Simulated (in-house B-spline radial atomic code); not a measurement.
# Hs⁵²⁺: excited configurations

How much energy does it take to promote electrons of Hs⁵²⁺ to other shells? Each configuration is solved by itself and compared with the reference.

The numbers are computed with in-house B-spline radial atomic code version 1 (Dirac-Hartree-Fock, average of configuration, Fermi nucleus, basis-set limit), except any that are marked as measured or tabulated.

## (1) The atom as given

```
element       : hassium (Z = 108)
charge        : +52
electrons     : 56
configuration : [Kr] 4d10 4f10
Hamiltonian   : Dirac-Coulomb
nucleus       : Fermi, rms radius 5.967 fm
```

Outer shells as boxes (Hund's rule):

[Kr] 4d10 4f10
```
[Kr] core
4d [↑↓][↑↓][↑↓][↑↓][↑↓]
4f [↑↓][↑↓][↑↓][↑ ][↑ ][↑ ][↑ ]
```

The boxes draw the filling by Hund's rule, which heavy ions in jj coupling don't follow; these runs average over all states of the configuration.

The configuration is taken from the isoelectronic series, and need not be the lowest at this charge.

Settings of the run:

```ini
Z = 108
electrons = 56.0
configuration = [Kr] 4d10 4f10
hamiltonian = dirac
method = hf
spin_polarised = False
nucleus = fermi
rms_radius = 5.966643181944908
mass_number = 269
atomic_mass = 269.133649
speed_of_light = 137.035999084
```

From the earlier run of the reference: total energy -41086.158917 hartree. Levels, eight at most:

```
orbital  occupation  energy (eV)  <r> (bohr)
  3d5/2           6     -7924.47      0.1150
  4s1/2           2     -4810.62      0.2392
  4p1/2           2     -4580.80      0.2347
  4p3/2           4     -3930.49      0.2706
  4d3/2           4     -3576.34      0.2604
  4d5/2           6     -3462.82      0.2700
  4f5/2     4.28571     -3024.77      0.2457
  4f7/2     5.71429     -2990.80      0.2501
```

## (2) Run with [Kr] 4d9 4f10 6p1

Changes to the settings of step 1:

```diff
@@ -2,3 +2,3 @@
 electrons = 56.0
-configuration = [Kr] 4d10 4f10
+configuration = [Kr] 4d9 4f10 6p1
 hamiltonian = dirac
```

From the run's result record (rounded, not every field):

```text
status: converged
scf [iteration, energy, orbital gradient]:
  - [1, -40819.085653, 8.9]
  - [2, -40999.4916052, 2.04]
  - [3, -41009.0632429, 0.777]
  - [4, -41010.4712996, 0.297]
  - [5, -41010.6924436, 0.0716]
  - [6, -41010.7071208, 0.00176]
  - [7, -41010.7071273, 1.51e-05]
  - [8, -41010.7071273, 3.92e-07]
energy [hartree]: {"total": -41010.7071273, "kinetic": 56806.7276239, "nuclear": -106698.308022, "coulomb": 9402.897676, "exact_exchange": -522.02440528}
breit [hartree]: {"gaunt": 75.11392, "retardation": -7.607957, "frequency_dependence": -2.155866}
qed [hartree]: {"self_energy": 71.29143, "uehling": -23.66261, "wichmann_kroll": 1.46186}
recoil [hartree]: 0.0433968
total_with_corrections [hartree]: -40896.2229457
orbitals [hartree, bohr; first row names the columns]:
  - ["name", "occ", "eps", "<r>"]
  - ["1s1/2", 2.0, -6501.6174, 0.010518]
  - ["2s1/2", 2.0, -1376.5131, 0.043159]
  - ["2p1/2", 2.0, -1338.464, 0.033907]
  - ["2p3/2", 4.0, -1013.3088, 0.046532]
  - ["3s1/2", 2.0, -431.22183, 0.11338]
  - ["3p1/2", 2.0, -413.54953, 0.10527]
  - ["3p3/2", 4.0, -334.24759, 0.12729]
  - ["3d3/2", 4.0, -307.44563, 0.10889]
  - ["3d5/2", 6.0, -293.30501, 0.11502]
  - ["4s1/2", 2.0, -178.35098, 0.23869]
  - ["4p1/2", 2.0, -169.88583, 0.23406]
  - ["4p3/2", 4.0, -145.84222, 0.26975]
  - ["4d3/2", 3.6, -132.97092, 0.25924]
  - ["4d5/2", 5.4, -128.76629, 0.2688]
  - ["4f5/2", 4.2857, -112.72296, 0.24437]
  - ["4f7/2", 5.7143, -111.46171, 0.24869]
  - ["6p1/2", 0.33333, -56.378661, 0.69247]
  - ["6p3/2", 0.66667, -51.85907, 0.75395]
sum_r [bohr^k]: {"-1": 988.5531, "1": 10.04457, "2": 2.902217}
energy_minus_base [hartree]: 75.45179
energy_minus_base_with_corrections [hartree]: 75.3778129
```

Run time: 1.4 s. Hardware: 1 thread, shared host.

energy_minus_base is the energy less that of the reference run.

## (3) [Kr] 4d10 4f9 7d1

Changes to the settings of step 2:

```diff
@@ -2,3 +2,3 @@
 electrons = 56.0
-configuration = [Kr] 4d9 4f10 6p1
+configuration = [Kr] 4d10 4f9 7d1
 hamiltonian = dirac
```

Main fields:

```text
status: converged
scf [iteration, energy, orbital gradient]:
  - [1, -40823.4987936, 8.14]
  - [2, -40999.5301852, 1.8]
  - [3, -41008.526514, 0.692]
  - [4, -41009.8624252, 0.268]
  - [5, -41010.0751446, 0.0643]
  - [6, -41010.0887946, 0.00145]
  - [7, -41010.0887991, 1.04e-05]
  - [8, -41010.0887991, 1.97e-07]
energy [hartree]: {"total": -41010.0887991, "kinetic": 56804.4703153, "nuclear": -106665.27103, "coulomb": 9374.28050172, "exact_exchange": -523.568586081}
breit [hartree]: {"gaunt": 75.17356, "retardation": -7.617065, "frequency_dependence": -2.154076}
qed [hartree]: {"self_energy": 71.2846, "uehling": -23.65957, "wichmann_kroll": 1.461638}
recoil [hartree]: 0.04341252
total_with_corrections [hartree]: -40895.5563009
orbitals [hartree, bohr; first row names the columns]:
  - ["name", "occ", "eps", "<r>"]
  - ["1s1/2", 2.0, -6501.8757, 0.010518]
  - ["2s1/2", 2.0, -1376.8265, 0.043164]
  - ["2p1/2", 2.0, -1338.7444, 0.033911]
  - ["2p3/2", 4.0, -1013.6461, 0.04654]
  - ["3s1/2", 2.0, -431.8526, 0.11339]
  - ["3p1/2", 2.0, -414.1503, 0.10529]
  - ["3p3/2", 4.0, -334.88254, 0.12731]
  - ["3d3/2", 4.0, -308.05076, 0.1088]
  - ["3d5/2", 6.0, -293.92612, 0.11491]
  - ["4s1/2", 2.0, -178.98991, 0.23859]
  - ["4p1/2", 2.0, -170.55326, 0.23397]
  - ["4p3/2", 4.0, -146.46665, 0.26956]
  - ["4d3/2", 4.0, -133.47817, 0.25916]
  - ["4d5/2", 6.0, -129.26162, 0.26873]
  - ["4f5/2", 3.8571, -113.3825, 0.24404]
  - ["4f7/2", 5.1429, -112.11552, 0.24835]
  - ["7d3/2", 0.4, -34.543343, 1.0996]
  - ["7d5/2", 0.6, -34.040558, 1.1166]
sum_r [bohr^k]: {"-1": 988.2472, "1": 10.43323, "2": 3.689131}
energy_minus_base [hartree]: 76.0701183
energy_minus_base_with_corrections [hartree]: 76.0444577
```

It took 1.4 s on 1 thread, shared host.

## (4) [Kr] 4d10 4f9 5d1

Changes to the settings of step 3:

```diff
@@ -2,3 +2,3 @@
 electrons = 56.0
-configuration = [Kr] 4d10 4f9 7d1
+configuration = [Kr] 4d10 4f9 5d1
 hamiltonian = dirac
```

Main fields:

```text
status: converged
scf [iteration, energy, orbital gradient]:
  - [1, -40864.049435, 8.13]
  - [2, -41038.0405175, 1.91]
  - [3, -41047.5161455, 0.735]
  - [4, -41048.9045421, 0.283]
  - [5, -41049.1212827, 0.0672]
  - [6, -41049.135859, 0.00163]
  - [7, -41049.1358645, 1.23e-05]
  - [8, -41049.1358645, 2.57e-07]
energy [hartree]: {"total": -41049.1358645, "kinetic": 56844.3943984, "nuclear": -106806.300019, "coulomb": 9436.99045443, "exact_exchange": -524.220697977}
breit [hartree]: {"gaunt": 75.21804, "retardation": -7.624844, "frequency_dependence": -2.154027}
qed [hartree]: {"self_energy": 71.28324, "uehling": -23.65873, "wichmann_kroll": 1.461587}
recoil [hartree]: 0.04343039
total_with_corrections [hartree]: -40934.5671708
orbitals [hartree, bohr; first row names the columns]:
  - ["name", "occ", "eps", "<r>"]
  - ["1s1/2", 2.0, -6500.5609, 0.010518]
  - ["2s1/2", 2.0, -1375.5334, 0.043165]
  - ["2p1/2", 2.0, -1337.4431, 0.033911]
  - ["2p3/2", 4.0, -1012.3596, 0.046542]
  - ["3s1/2", 2.0, -430.66281, 0.11341]
  - ["3p1/2", 2.0, -412.95028, 0.10531]
  - ["3p3/2", 4.0, -333.71076, 0.12734]
  - ["3d3/2", 4.0, -306.85722, 0.10882]
  - ["3d5/2", 6.0, -292.74067, 0.11493]
  - ["4s1/2", 2.0, -177.94281, 0.23871]
  - ["4p1/2", 2.0, -169.50405, 0.23409]
  - ["4p3/2", 4.0, -145.45078, 0.26979]
  - ["4d3/2", 4.0, -132.45984, 0.25941]
  - ["4d5/2", 6.0, -128.2528, 0.26902]
  - ["4f5/2", 3.8571, -112.33936, 0.24438]
  - ["4f7/2", 5.1429, -111.07658, 0.2487]
  - ["5d3/2", 0.4, -74.266605, 0.48736]
  - ["5d5/2", 0.6, -72.652365, 0.49928]
sum_r [bohr^k]: {"-1": 989.553, "1": 9.82565, "2": 2.588151}
energy_minus_base [hartree]: 37.0230529
energy_minus_base_with_corrections [hartree]: 37.0335878
```

It took 1.3 s on 1 thread, shared host.

## (5) Run with [Kr] 4d9 4f10 7g1

Changes to the settings of step 4:

```diff
@@ -2,3 +2,3 @@
 electrons = 56.0
-configuration = [Kr] 4d10 4f9 5d1
+configuration = [Kr] 4d9 4f10 7g1
 hamiltonian = dirac
```

Main fields:

```text
status: converged
scf [iteration, energy, orbital gradient]:
  - [1, -40794.524379, 8.92]
  - [2, -40976.1507363, 2.05]
  - [3, -40985.518885, 0.781]
  - [4, -40986.9084486, 0.3]
  - [5, -40987.1294693, 0.0714]
  - [6, -40987.1436864, 0.00168]
  - [7, -40987.1436929, 1.65e-05]
  - [8, -40987.1436929, 4.18e-07]
energy [hartree]: {"total": -40987.1436929, "kinetic": 56775.7828065, "nuclear": -106615.483344, "coulomb": 9374.34713125, "exact_exchange": -521.790286173}
breit [hartree]: {"gaunt": 75.04786, "retardation": -7.598126, "frequency_dependence": -2.152642}
qed [hartree]: {"self_energy": 71.28065, "uehling": -23.66093, "wichmann_kroll": 1.461719}
recoil [hartree]: 0.04339205
total_with_corrections [hartree]: -40872.7217641
orbitals [hartree, bohr; first row names the columns]:
  - ["name", "occ", "eps", "<r>"]
  - ["1s1/2", 2.0, -6502.3486, 0.010518]
  - ["2s1/2", 2.0, -1377.1469, 0.043158]
  - ["2p1/2", 2.0, -1339.1149, 0.033906]
  - ["2p3/2", 4.0, -1013.9316, 0.04653]
  - ["3s1/2", 2.0, -431.75493, 0.11337]
  - ["3p1/2", 2.0, -414.08861, 0.10526]
  - ["3p3/2", 4.0, -334.76619, 0.12727]
  - ["3d3/2", 4.0, -307.98606, 0.10888]
  - ["3d5/2", 6.0, -293.83918, 0.115]
  - ["4s1/2", 2.0, -178.80234, 0.23866]
  - ["4p1/2", 2.0, -170.33793, 0.23403]
  - ["4p3/2", 4.0, -146.28282, 0.2697]
  - ["4d3/2", 3.6, -133.42351, 0.25915]
  - ["4d5/2", 5.4, -129.21565, 0.26871]
  - ["4f5/2", 4.2857, -113.18238, 0.24425]
  - ["4f7/2", 5.7143, -111.9195, 0.24857]
  - ["7g7/2", 0.44444, -29.830718, 1.1367]
  - ["7g9/2", 0.55556, -29.776136, 1.1396]
sum_r [bohr^k]: {"-1": 987.7862, "1": 10.44685, "2": 3.771288}
energy_minus_base [hartree]: 99.0152244
energy_minus_base_with_corrections [hartree]: 98.8789945
```

Run time: 1.7 s. Hardware: 1 thread, shared host.

## (6) Configuration [Kr] 4d10 4f9 8s1

Changes to the settings of step 5:

```diff
@@ -2,3 +2,3 @@
 electrons = 56.0
-configuration = [Kr] 4d9 4f10 7g1
+configuration = [Kr] 4d10 4f9 8s1
 hamiltonian = dirac
```

Main fields:

```text
status: converged
scf [iteration, energy, orbital gradient]:
  - [1, -40818.4147883, 8.14]
  - [2, -40995.1142848, 1.79]
  - [3, -41003.7247808, 0.713]
  - [4, -41005.0185675, 0.282]
  - [5, -41005.2287868, 0.0635]
  - [6, -41005.2415744, 0.00137]
  - [7, -41005.2415783, 9.2e-06]
  - [8, -41005.2415783, 3.07e-07]
energy [hartree]: {"total": -41005.2415783, "kinetic": 56805.3722984, "nuclear": -106649.973283, "coulomb": 9362.8856527, "exact_exchange": -523.526246371}
breit [hartree]: {"gaunt": 75.17511, "retardation": -7.616269, "frequency_dependence": -2.153642}
qed [hartree]: {"self_energy": 71.30672, "uehling": -23.66772, "wichmann_kroll": 1.462096}
recoil [hartree]: 0.04342365
total_with_corrections [hartree]: -40890.6918593
orbitals [hartree, bohr; first row names the columns]:
  - ["name", "occ", "eps", "<r>"]
  - ["1s1/2", 2.0, -6502.0871, 0.010518]
  - ["2s1/2", 2.0, -1377.0646, 0.043163]
  - ["2p1/2", 2.0, -1338.9745, 0.033911]
  - ["2p3/2", 4.0, -1013.8791, 0.046539]
  - ["3s1/2", 2.0, -432.07535, 0.11339]
  - ["3p1/2", 2.0, -414.36976, 0.10529]
  - ["3p3/2", 4.0, -335.09674, 0.12731]
  - ["3d3/2", 4.0, -308.26866, 0.10879]
  - ["3d5/2", 6.0, -294.14243, 0.1149]
  - ["4s1/2", 2.0, -179.18954, 0.23856]
  - ["4p1/2", 2.0, -170.74786, 0.23395]
  - ["4p3/2", 4.0, -146.6565, 0.26953]
  - ["4d3/2", 4.0, -133.66675, 0.25913]
  - ["4d5/2", 6.0, -129.44886, 0.2687]
  - ["4f5/2", 3.8571, -113.57459, 0.24399]
  - ["4f7/2", 5.1429, -112.30694, 0.2483]
  - ["8s1/2", 1.0, -29.394002, 1.3553]
sum_r [bohr^k]: {"-1": 988.1057, "1": 10.67771, "2": 4.352633}
energy_minus_base [hartree]: 80.917339
energy_minus_base_with_corrections [hartree]: 80.9088993
```

It took 1.3 s on 1 thread, shared host.

## (7) The excitation energies

| net move | configuration | energy above the reference (eV) | with Breit, QED, recoil (eV) | largest <r> (bohr) |
| --- | --- | --- | --- | --- |
| 4f → 5d | [Kr] 4d10 4f9 5d1 | 1007.45 | 1007.74 | 0.499 |
| 4d → 6p | [Kr] 4d9 4f10 6p1 | 2053.15 | 2051.13 | 0.754 |
| 4f → 7d | [Kr] 4d10 4f9 7d1 | 2069.97 | 2069.28 | 1.12 |
| 4f → 8s | [Kr] 4d10 4f9 8s1 | 2201.87 | 2201.64 | 1.36 |
| 4d → 7g | [Kr] 4d9 4f10 7g1 | 2694.34 | 2690.63 | 1.14 |

Quantum defects of the promoted electron, δ = n − ζ/√(−2ε) with ζ = 53 and ε its orbital energy in hartree:

| promotion | δ |
| --- | --- |
| 4f → 5d | 0.623 |
| 4d → 6p | 0.870 |
| 4f → 7d | 0.596 |
| 4f → 8s | 1.088 |
| 4d → 7g | 0.135 |

At the bottom stands 4f → 5d (1007.45 eV), at the top 4d → 7g (2694.34 eV). These are averages over configurations, without correlation, not spectroscopic levels.
